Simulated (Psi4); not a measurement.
# InCl (SMILES [Cl][In]): B3LYP/def2-TZVPD (core potential, sweep point 4)

Aim: the vertical electron affinity of InCl at B3LYP/def2-TZVPD (core potential, sweep point 4), from 2 runs. 

The results are computed with Psi4 1.11.

### 1 The molecule

The species is InCl (2 atoms), meant as a singlet with charge 0. As SMILES, `[Cl][In]`. The shape is that of a PBE0-D4/def2-TZVP optimisation.

Bond lengths: Cl1–In2 2.414 Å.

### 2 The energy at B3LYP/def2-TZVPD (core potential, sweep point 4)

job.inp

```
memory 1600 MB

molecule {
  0 1
  Cl     0.000000     0.000000    -0.013930
  In     0.000000     0.000000     2.399590
  symmetry c1
}

set {
  basis def2-TZVPD
  puream true
  scf_type pk
  dft_radial_points 99
  dft_spherical_points 590
}

e_tot = energy("b3lyp")
print_variables()
```

Command:

```bash
$ psi4 job.inp job.out -n 1
```

job.out, shortened:

```text
[...]
    !!!  WARNING: ECP capability is in beta. Please check occupations closely.  !!!
[...]
  Running in c1 symmetry.
[...]
  Nuclear repulsion =   78.274165620831809
[...]
  Multiplicity = 1
[...]
  Nalpha       = 19
  Nbeta        = 19
[...]
    Number of basis functions: 102
[...]
   @RKS iter   1:  -650.33509393536167   -7.49545e-01   6.58635e-03 ADIIS/DIIS
[...]
   @RKS iter   8:  -650.51960673531221   -3.19043e-08   5.24146e-07 DIIS
[...]
    Orbital Energies [Eh]
    ---------------------
    Doubly Occupied:
       1A   -101.473616     2A     -9.406402     3A     -7.163395
       4A     -7.161527     5A     -7.161527     6A     -4.683508
       7A     -3.086516     8A     -3.086516     9A     -3.079855
      10A     -0.793318    11A     -0.774027    12A     -0.774027
      13A     -0.768523    14A     -0.768523    15A     -0.740225
      16A     -0.386866    17A     -0.295598    18A     -0.295598
      19A     -0.263963
[...]
  @RKS Final Energy:  -650.51960673531221
   => Energetics <=
    Nuclear Repulsion Energy =             78.2741656208318091
    One-Electron Energy =               -1127.4710599526169972
    Two-Electron Energy =                 435.0869620776093143
    DFT Exchange-Correlation Energy =     -36.4096744811363777
    Empirical Dispersion Energy =           0.0000000000000000
    VV10 Nonlocal Energy =                  0.0000000000000000
    Total Energy =                       -650.5196067353122089
[...]
 Multipole Moments:
 ------------------------------------------------------------------------------------
     Multipole            Electronic (a.u.)      Nuclear  (a.u.)        Total (a.u.)
 ------------------------------------------------------------------------------------
 L = 1.  Multiply by 2.5417464519 to convert [e a0] to [Debye]
 Dipole X            :          0.0000003            0.0000000            0.0000003
 Dipole Y            :          0.0000004            0.0000000            0.0000004
 Dipole Z            :         38.5099642          -37.0969316            1.4130326
 Magnitude           :                                                    1.4130326
[...]
```

Wall time 11 s (1 thread of Intel Xeon Platinum 8259CL at 2.50GHz (Skylake/Cascade Lake), shared host); peak memory 0.7 GiB.

### 3 The doublet anion at the same level

clin.in

```
memory 1600 mb

molecule {
  -1 2
  Cl     0.000000     0.000000    -0.013930
  In     0.000000     0.000000     2.399590
  symmetry c1
}

set globals {
  basis                def2-TZVPD
  reference            uks
  puream               true
  scf_type             pk
  dft_radial_points    99
  dft_spherical_points 590
  maxiter              100
}

energy_value, wavefunction = energy("b3lyp", return_wfn=True)
```

Command:

```bash
$ psi4 -n 1 clin.in clin.out
```

clin.out, shortened:

```text
[...]
    !!!  WARNING: ECP capability is in beta. Please check occupations closely.  !!!
[...]
  Running in c1 symmetry.
[...]
  Nuclear repulsion =   78.274165620831809
[...]
  Multiplicity = 2
[...]
  Nalpha       = 20
  Nbeta        = 19
[...]
    Number of basis functions: 102
[...]
   @UKS iter   1:  -650.19806588375343   -6.12517e-01   7.70346e-03 ADIIS/DIIS
[...]
   @UKS iter  10:  -650.52969825436651   -1.54532e-08   1.02684e-07 DIIS
[...]
   @S^2 Observed:                7.523353356E-01
[...]
    Orbital Energies [Eh]
    ---------------------
    Alpha Occupied:
       1A   -101.300104     2A     -9.233518     3A     -6.990422
       4A     -6.988960     5A     -6.988550     6A     -4.468695
       7A     -2.873111     8A     -2.867828     9A     -2.867372
      10A     -0.608384    11A     -0.558138    12A     -0.557531
      13A     -0.557035    14A     -0.552799    15A     -0.543299
      16A     -0.203927    17A     -0.129282    18A     -0.128853
      19A     -0.081269    20A      0.054000
    Alpha Virtual:
      21A      0.094393    22A      0.120310    23A      0.127189
      24A      0.161863    25A      0.164633    26A      0.170446
[...]
  @UKS Final Energy:  -650.52969825436651
   => Energetics <=
    Nuclear Repulsion Energy =             78.2741656208318091
    One-Electron Energy =               -1134.8115060030836503
    Two-Electron Energy =                 442.5521079547868339
    DFT Exchange-Correlation Energy =     -36.5444658269015079
    Empirical Dispersion Energy =           0.0000000000000000
    VV10 Nonlocal Energy =                  0.0000000000000000
    Total Energy =                       -650.5296982543665081
  UHF NO Occupations:
  HONO-2 :   18  A 1.9999524
  HONO-1 :   19  A 1.9989322
[...]
 Multipole Moments:
 ------------------------------------------------------------------------------------
     Multipole            Electronic (a.u.)      Nuclear  (a.u.)        Total (a.u.)
 ------------------------------------------------------------------------------------
 L = 1.  Multiply by 2.5417464519 to convert [e a0] to [Debye]
 Dipole X            :          0.0000003            0.0000000            0.0000003
 Dipole Y            :         -0.0000002            0.0000000           -0.0000002
 Dipole Z            :         37.4457276          -37.0969316            0.3487960
 Magnitude           :                                                    0.3487960
[...]
```

It took 17 s on 1 thread of Intel Xeon Platinum 8259CL at 2.50GHz (Skylake/Cascade Lake), shared host; peak memory 0.7 GiB.

### 4 Summary of results

At B3LYP/def2-TZVPD (core potential, sweep point 4):

```
                                         quantity          value
                       singlet InCl: total energy  -650.51961 Eh
                      singlet InCl: dipole moment         3.59 D
                        singlet InCl: HOMO energy       -7.18 eV
                        singlet InCl: LUMO energy       -2.09 eV
                      singlet InCl: HOMO–LUMO gap        5.09 eV
                      doublet anion: total energy  -650.52970 Eh
doublet anion: HOMO energy (highest over α and β)        1.47 eV
 doublet anion: LUMO energy (lowest over α and β)        2.57 eV
                              doublet anion: ⟨S²⟩          0.752
vertical electron affinity (to the doublet anion)       0.275 eV
```

**Reading.** At fixed nuclei the extra electron is bound by 0.27 eV (26.5 kJ/mol). The HOMO (doublet anion) lies at positive energy, 1.47 eV, from the functional's self-interaction, a short basis or an electron that isn't bound; only total energies against the neutral tell.
